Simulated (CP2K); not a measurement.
**PM3 run of C2H6GeO (SMILES [CH3][GeH2][CH]=O)**

Aim: the vertical singlet–triplet gap of C2H6GeO at PM3, from 2 runs. 

The calculation is run with CP2K 2026.2.

4 further runs of the same task are left out: 2 that didn't finish, 2 set aside as unsound or not needed.

### Step 1. The structure to begin with

The species is C2H6GeO (10 atoms), meant as a singlet with charge 0. As SMILES, `[CH3][GeH2][CH]=O`. The shape comes from GFN2-xTB, which is rough for such elements, and wasn't checked as a minimum. This is one conformer, not always the lowest.

Bond lengths: C1–Ge2 1.964 Å, Ge2–C3 1.999 Å, C3–O4 1.199 Å, C1–H5 1.087 Å, C1–H6 1.087 Å, C1–H7 1.087 Å, Ge2–H8 1.508 Å, Ge2–H9 1.507 Å, C3–H10 1.109 Å. Some angles: C1–Ge2–C3 111.6°, Ge2–C3–O4 123.6°, C1–Ge2–H8 112.5°, C1–Ge2–H9 112.4°, C3–Ge2–H8 107.7°, C3–Ge2–H9 107.9°, Ge2–C1–H5 111.6°, Ge2–C1–H6 109.9°, Ge2–C1–H7 110.1°, Ge2–C3–H10 116.7°.

### Step 2. A single-point energy at PM3

mol.inp reads:

```
&GLOBAL
   PROJECT mol
   RUN_TYPE ENERGY
   PRINT_LEVEL MEDIUM
&END GLOBAL
&FORCE_EVAL
   METHOD QS
   &DFT
      CHARGE 0
      MULTIPLICITY 1
      &QS
         METHOD PM3
         EPS_DEFAULT 1.0E-10
         &SE
            &COULOMB
               CUTOFF [angstrom] 50
               RC_RANGE [angstrom] 0
            &END COULOMB
            &EXCHANGE
               CUTOFF [angstrom] 50
               RC_RANGE [angstrom] 0
            &END EXCHANGE
         &END SE
      &END QS
      &POISSON
         PERIODIC NONE
         POISSON_SOLVER ANALYTIC
      &END POISSON
      ! self-consistent field
      &SCF
         SCF_GUESS ATOMIC
         EPS_SCF 1.0E-07
         MAX_SCF 40
         &OT ON
            MINIMIZER DIIS
            PRECONDITIONER FULL_SINGLE_INVERSE
         &END OT
         &OUTER_SCF
            EPS_SCF 1.0E-07
            MAX_SCF 5
         &END OUTER_SCF
      &END SCF
      &PRINT
         &MOMENTS
            PERIODIC F
            REFERENCE COM
            MAX_MOMENT 1
         &END MOMENTS
         &MO_CUBES
            NLUMO 3
            NHOMO -1
            WRITE_CUBE F
         &END MO_CUBES
         &HIRSHFELD OFF
         &END HIRSHFELD
      &END PRINT
   &END DFT
   ! structure
   &SUBSYS
      ! box in angstrom
      &CELL
         ABC [angstrom] 13.4 15.1 13
         PERIODIC NONE
      &END CELL
      &COORD
         UNIT bohr
         C      0.6106650     2.8340034     0.0747387
         Ge    -1.1639201    -0.3329131    -0.6984428
         C      0.6289009    -3.3235936     0.7569865
         O      2.5672307    -3.1791996     1.9221916
         H     -0.4028140     4.4650638    -0.6542043
         H      0.8116941     3.0429315     2.1090288
         H      2.4919818     2.8073582    -0.7518275
         H     -3.8341976    -0.3551740     0.2940792
         H     -1.4517632    -0.7615785    -3.4997161
         H     -0.2577775    -5.1968791     0.4471659
      &END COORD
      &TOPOLOGY
         &CENTER_COORDINATES
         &END CENTER_COORDINATES
      &END TOPOLOGY
   &END SUBSYS
&END FORCE_EVAL
```

The run is started by

```sh
$ OMP_NUM_THREADS=1 cp2k.psmp mol.inp > mol.out
```

Standard output:

```text
CP2K| version string:                                       CP2K version 2026.2
[...]
 GLOBAL| Method name                                                        CP2K
[...]
 GLOBAL| Run type                                                         ENERGY
[...]
                             - Atoms:                                         10
[...]
                             - Spherical basis functions:                     22
[...]
 Number of electrons:                                                         24
[...]
     1 OT DIIS     0.80E-01    0.0     0.34511948       -21.9394469599 -2.19E+01
[...]
    30 OT DIIS     0.80E-01    0.0     0.00000008       -26.0951910001 -4.69E-13
  *** SCF run converged in    30 steps ***
  Core-core repulsion energy [eV]:                           1296.74024115119391
  Core Hamiltonian energy [eV]:                             -1093.59264895494994
  Two-electron integral energy [eV]:                        -1826.46770262153382
  Electronic energy [eV]:                                   -2006.82650026571696
  Total energy [eV]:                                         -710.08625911452282
  Atomic reference energy [eV]:                               709.09849725480467
  Heat of formation [kcal/mol]:                               -22.77833141727798
[...]
 SE_DIPOLE| Moment [Debye]          1.25623228       0.01816472       0.75662041
 SE_DIPOLE| Derivative [a.u.]       0.00000000       0.00000000       0.00000000
 *** WARNING in qs_scf_post_se.F:140 :: Printing of MO cube files not ***
 *** implemented for Semi-Empirical method.                           ***
 ENERGY| Total FORCE_EVAL ( QS ) energy [hartree]            -26.095191000123833
[...]
```

Wall time 0.61 s (1 thread of Arm Neoverse V2, shared host).

### Step 3. The triplet at the same level

calc.inp reads:

```
&GLOBAL
 PROJECT_NAME calc
 RUN_TYPE ENERGY
 PRINT_LEVEL MEDIUM
&END GLOBAL
&FORCE_EVAL
 METHOD Quickstep
 &DFT
  MULTIPLICITY 3
  UKS T
  &QS
   METHOD PM3
   EPS_DEFAULT 1.0E-10
   &SE
    &COULOMB
     CUTOFF [angstrom] 50
     RC_RANGE [angstrom] 0
    &END COULOMB
    &EXCHANGE
     CUTOFF [angstrom] 50
     RC_RANGE [angstrom] 0
    &END EXCHANGE
   &END SE
  &END QS
  &POISSON
   PERIODIC NONE
   POISSON_SOLVER ANALYTIC
  &END POISSON
  &SCF
   SCF_GUESS ATOMIC
   EPS_SCF 1.0E-07
   MAX_SCF 150
   ADDED_MOS 4
   &DIAGONALIZATION
    ALGORITHM STANDARD
   &END DIAGONALIZATION
   &MIXING
    METHOD DIRECT_P_MIXING
    ALPHA 0.4
   &END MIXING
  &END SCF
  &PRINT
   &MOMENTS
    PERIODIC F
    REFERENCE COM
    MAX_MOMENT 1
   &END MOMENTS
   &MO ON
    ENERGIES T
    OCCUPATION_NUMBERS T
    NDIGITS 6
    &EACH
     QS_SCF 0
    &END EACH
    ADD_LAST NUMERIC
   &END MO
   &HIRSHFELD OFF
   &END HIRSHFELD
  &END PRINT
 &END DFT
 &SUBSYS
  &CELL
   ABC 13.4 15.1 13
   PERIODIC NONE
  &END CELL
  &COORD
   UNIT bohr
   C      0.6106650     2.8340034     0.0747387
   Ge    -1.1639201    -0.3329131    -0.6984428
   C      0.6289009    -3.3235936     0.7569865
   O      2.5672307    -3.1791996     1.9221916
   H     -0.4028140     4.4650638    -0.6542043
   H      0.8116941     3.0429315     2.1090288
   H      2.4919818     2.8073582    -0.7518275
   H     -3.8341976    -0.3551740     0.2940792
   H     -1.4517632    -0.7615785    -3.4997161
   H     -0.2577775    -5.1968791     0.4471659
  &END COORD
  &TOPOLOGY
   &CENTER_COORDINATES
   &END CENTER_COORDINATES
  &END TOPOLOGY
 &END SUBSYS
&END FORCE_EVAL
```

The run is started by

```sh
$ OMP_NUM_THREADS=1 cp2k.psmp -i calc.inp > calc.out 2>&1
```

Standard output:

```text
CP2K| version string:                                       CP2K version 2026.2
[...]
 GLOBAL| Method name                                                        CP2K
[...]
 GLOBAL| Run type                                                         ENERGY
[...]
                             - Atoms:                                         10
[...]
                             - Spherical basis functions:                     22
[...]
 Number of electrons:                                                         13
[...]
     1 P_Mix/Diag. 0.40E+00    0.0     0.42808067       -20.2112861493 -2.02E+01
[...]
    37 DIIS/Diag.  0.79E-07    0.0     0.00000006       -26.0246375579 -3.41E-13
  *** SCF run converged in    37 steps ***
  Core-core repulsion energy [eV]:                           1296.74024115119391
  Core Hamiltonian energy [eV]:                             -1090.43317329004526
  Two-electron integral energy [eV]:                        -1828.94694035517364
  Electronic energy [eV]:                                   -2004.90664346763219
  Total energy [eV]:                                         -708.16640231643805
  Atomic reference energy [eV]:                               709.09849725480467
  Heat of formation [kcal/mol]:                                21.49462161308883
[...]
 SE_DIPOLE| Moment [Debye]          1.37456555      -0.71494267       0.90664142
 SE_DIPOLE| Derivative [a.u.]       0.00000000       0.00000000       0.00000000
 ENERGY| Total FORCE_EVAL ( QS ) energy [hartree]            -26.024637557924599
[...]
```

Run time: 0.26 s. Hardware: 1 thread of Arm Neoverse V2, shared host.

### Step 4. Outcome

At PM3:

```
                                        quantity           value
                           singlet: total energy    -26.09519 Eh
                          singlet: dipole moment          1.47 D
                      singlet: heat of formation  -22.8 kcal/mol
                           triplet: total energy    -26.02464 Eh
                          triplet: dipole moment          1.80 D
     triplet: HOMO energy (highest over α and β)        -7.71 eV
      triplet: LUMO energy (lowest over α and β)        -1.61 eV
                      triplet: heat of formation   21.5 kcal/mol
vertical energy of the triplet above the singlet        1.920 eV
```

What this shows: At this shape the triplet lies 1.92 eV (44 kcal/mol) above the singlet.
